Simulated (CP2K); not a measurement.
# GFN2-xTB run of ZnBSiH5S (SMILES [BH2][Zn][S][SiH3])

What is the energy difference between two shapes of ZnBSiH5S at GFN2-xTB? 

The results are computed with CP2K 2026.2.

5 further runs of the same task are left out: 2 that didn't finish, 3 set aside as unsound or not needed.

## Step 1: Starting point

ZnBSiH5S has 9 atoms, charge 0, and is taken as a singlet. SMILES: `[BH2][Zn][S][SiH3]`. The shape comes from GFN2-xTB, which is rough for such elements, and wasn't checked as a minimum.

Bond lengths: B1–Zn2 2.052 Å, Zn2–S3 2.290 Å, S3–Si4 2.116 Å, B1–H5 1.167 Å, B1–H6 1.166 Å, Si4–H7 1.459 Å, Si4–H8 1.453 Å, Si4–H9 1.465 Å. Some angles: B1–Zn2–S3 159.6°, Zn2–S3–Si4 111.1°, Zn2–B1–H5 119.6°, Zn2–B1–H6 124.2°, S3–Si4–H7 108.1°, S3–Si4–H8 104.5°, S3–Si4–H9 110.1°, H5–B1–H6 116.3°, H7–Si4–H8 112.7°, H7–Si4–H9 109.7°.

## Step 2: A single-point energy at GFN2-xTB

File gas.inp:

```
&FORCE_EVAL
  METHOD QS
  &DFT
    CHARGE 0
    MULTIPLICITY 1
    &QS
      METHOD XTB
      EPS_DEFAULT 1.0E-10
      &XTB
        GFN_TYPE TBLITE
        &TBLITE
          METHOD GFN2
        &END
        CHECK_ATOMIC_CHARGES F
      &END
    &END
    &POISSON
      PERIODIC NONE
      POISSON_SOLVER ANALYTIC
    &END
    &SCF
      SCF_GUESS ATOMIC
      EPS_SCF 1.0E-07
      MAX_SCF 150
      ADDED_MOS 4
      &DIAGONALIZATION
        ALGORITHM STANDARD
      &END
      &MIXING
        METHOD DIRECT_P_MIXING
        ALPHA 0.4
      &END
      &SMEAR ON
        METHOD FERMI_DIRAC
        ELECTRONIC_TEMPERATURE [K] 300
      &END
    &END
    &PRINT
      &MOMENTS
        PERIODIC F
        REFERENCE COM
        MAX_MOMENT 1
      &END
      &MO ON
        ENERGIES T
        OCCUPATION_NUMBERS T
        NDIGITS 6
        &EACH
          QS_SCF 0
        &END
        ADD_LAST NUMERIC
      &END
      &HIRSHFELD OFF
      &END
    &END
  &END
  &SUBSYS
    &CELL
      ABC [angstrom] 13.3 16.5 14.9
      PERIODIC NONE
    &END
    &COORD
      SCALED T
      B    0.44817105   0.63856909   0.37895134
      Zn   0.49929361   0.54905333   0.46298758
      S    0.60913872   0.46966364   0.54216275
      Si   0.54181241   0.35829636   0.57884866
      H    0.49532519   0.69763273   0.36992852
      H    0.37441165   0.63416727   0.33691711
      H    0.48795301   0.37045212   0.66308289
      H    0.62558835   0.30236727   0.58769899
      H    0.47135602   0.33207333   0.50903255
    &END
  &END
&END

&GLOBAL
  PROJECT_NAME gas
  RUN_TYPE ENERGY
  PRINT_LEVEL MEDIUM
&END
```

On the command line:

```console
OMP_NUM_THREADS=1 cp2k.psmp -i gas.inp -o gas.out
```

Output:

```text
CP2K| version string:                                       CP2K version 2026.2
[...]
 GLOBAL| Method name                                                        CP2K
[...]
 GLOBAL| Run type                                                         ENERGY
[...]
                             - Atoms:                                          9
[...]
                             - Spherical basis functions:                     31
[...]
 Number of electrons:                                                         20
[...]
  *** SCF run converged in    26 steps ***
[...]
  Fermi energy:                                                -0.33423704896834
[...]
 TB_DIPOLE| Moment [Debye]         -3.01913656       1.40161008      -1.85709652
 TB_DIPOLE| Derivative [a.u.]       0.00000000       0.00000000       0.00000000
[...]
 ENERGY| Total FORCE_EVAL ( QS ) energy [hartree]             -9.307626038831479
[...]
```

It took 0.51 s on 1 thread of Arm Neoverse N1, shared host; peak memory 0.14 GiB.

## Step 3: The distorted shape at the same level

File qs.inp:

```
&GLOBAL
  PROJECT qs
  RUN_TYPE ENERGY
  PRINT_LEVEL MEDIUM
&END GLOBAL

&FORCE_EVAL
  METHOD Quickstep
  &DFT
    CHARGE 0
    MULTIPLICITY 1
    &QS
      METHOD XTB
      EPS_DEFAULT 1.0E-10
      &XTB
        GFN_TYPE TBLITE
        &TBLITE
          METHOD GFN2
        &END TBLITE
        CHECK_ATOMIC_CHARGES F
      &END XTB
    &END QS
    &POISSON
      PERIODIC NONE
      POISSON_SOLVER ANALYTIC
    &END POISSON
    &SCF
      SCF_GUESS ATOMIC
      EPS_SCF 1.0E-07
      MAX_SCF 150
      ADDED_MOS 4
      &DIAGONALIZATION
        ALGORITHM STANDARD
      &END DIAGONALIZATION
      &MIXING
        METHOD DIRECT_P_MIXING
        ALPHA 0.4
      &END MIXING
      &SMEAR ON
        METHOD FERMI_DIRAC
        ELECTRONIC_TEMPERATURE [K] 300
      &END SMEAR
    &END SCF
    &PRINT
      &MOMENTS
        PERIODIC F
        REFERENCE COM
        MAX_MOMENT 1
      &END MOMENTS
      &MO ON
        ENERGIES T
        OCCUPATION_NUMBERS T
        NDIGITS 6
        &EACH
          QS_SCF 0
        &END EACH
        ADD_LAST NUMERIC
      &END MO
      &HIRSHFELD OFF
      &END HIRSHFELD
    &END PRINT
  &END DFT
  &SUBSYS
    &CELL
      ABC [angstrom] 13.3 16.5 15
      PERIODIC NONE
    &END CELL
    &COORD
      SCALED T
      B    0.43696744   0.64410133   0.37067623
      Zn   0.49218647   0.55550988   0.46311203
      S    0.60404143   0.47838752   0.54905697
      Si   0.53066090   0.36204067   0.58002543
      H    0.49241654   0.69649552   0.36229063
      H    0.37560158   0.63227145   0.33381557
      H    0.47672421   0.37321485   0.66618443
      H    0.62439842   0.30350448   0.58297163
      H    0.47186707   0.32994073   0.50975010
    &END COORD
  &END SUBSYS
&END FORCE_EVAL
```

On the command line:

```console
OMP_NUM_THREADS=1 cp2k.psmp -i qs.inp > qs.out 2>&1
```

Output:

```text
CP2K| version string:                                       CP2K version 2026.2
[...]
 GLOBAL| Method name                                                        CP2K
[...]
 GLOBAL| Run type                                                         ENERGY
[...]
                             - Atoms:                                          9
[...]
                             - Spherical basis functions:                     31
[...]
 Number of electrons:                                                         20
[...]
  *** SCF run converged in    29 steps ***
[...]
  Fermi energy:                                                -0.32900111210737
[...]
 TB_DIPOLE| Moment [Debye]         -3.75247557       1.26423086      -2.21252475
 TB_DIPOLE| Derivative [a.u.]       0.00000000       0.00000000       0.00000000
[...]
 ENERGY| Total FORCE_EVAL ( QS ) energy [hartree]             -9.278900455065200
[...]
```

It took 0.53 s on 1 thread of Arm Neoverse N1, shared host; peak memory 0.14 GiB.

## Step 4: Summary of results

Level: GFN2-xTB.

| quantity | value |
| --- | --- |
| first shape: total energy | -9.30763 Eh |
| first shape: dipole moment (from atomic charges alone) | 3.81 D |
| first shape: HOMO energy | -9.65 eV |
| first shape: LUMO energy | -8.54 eV |
| first shape: HOMO–LUMO gap | 1.11 eV |
| distorted shape: total energy | -9.27890 Eh |
| distorted shape: dipole moment (from atomic charges alone) | 4.54 D |
| distorted shape: HOMO energy | -9.46 eV |
| distorted shape: LUMO energy | -8.44 eV |
| distorted shape: HOMO–LUMO gap | 1.02 eV |
| energy change with the atoms displaced | 0.782 eV |

What this shows: With the atoms displaced the energy rises by 0.78 eV (75.4 kJ/mol). The dipole (first shape) comes from point charges on the atoms alone, without atomic dipoles, so it is partial. The dipole (distorted shape) comes from point charges on the atoms alone, without atomic dipoles, so it is partial.
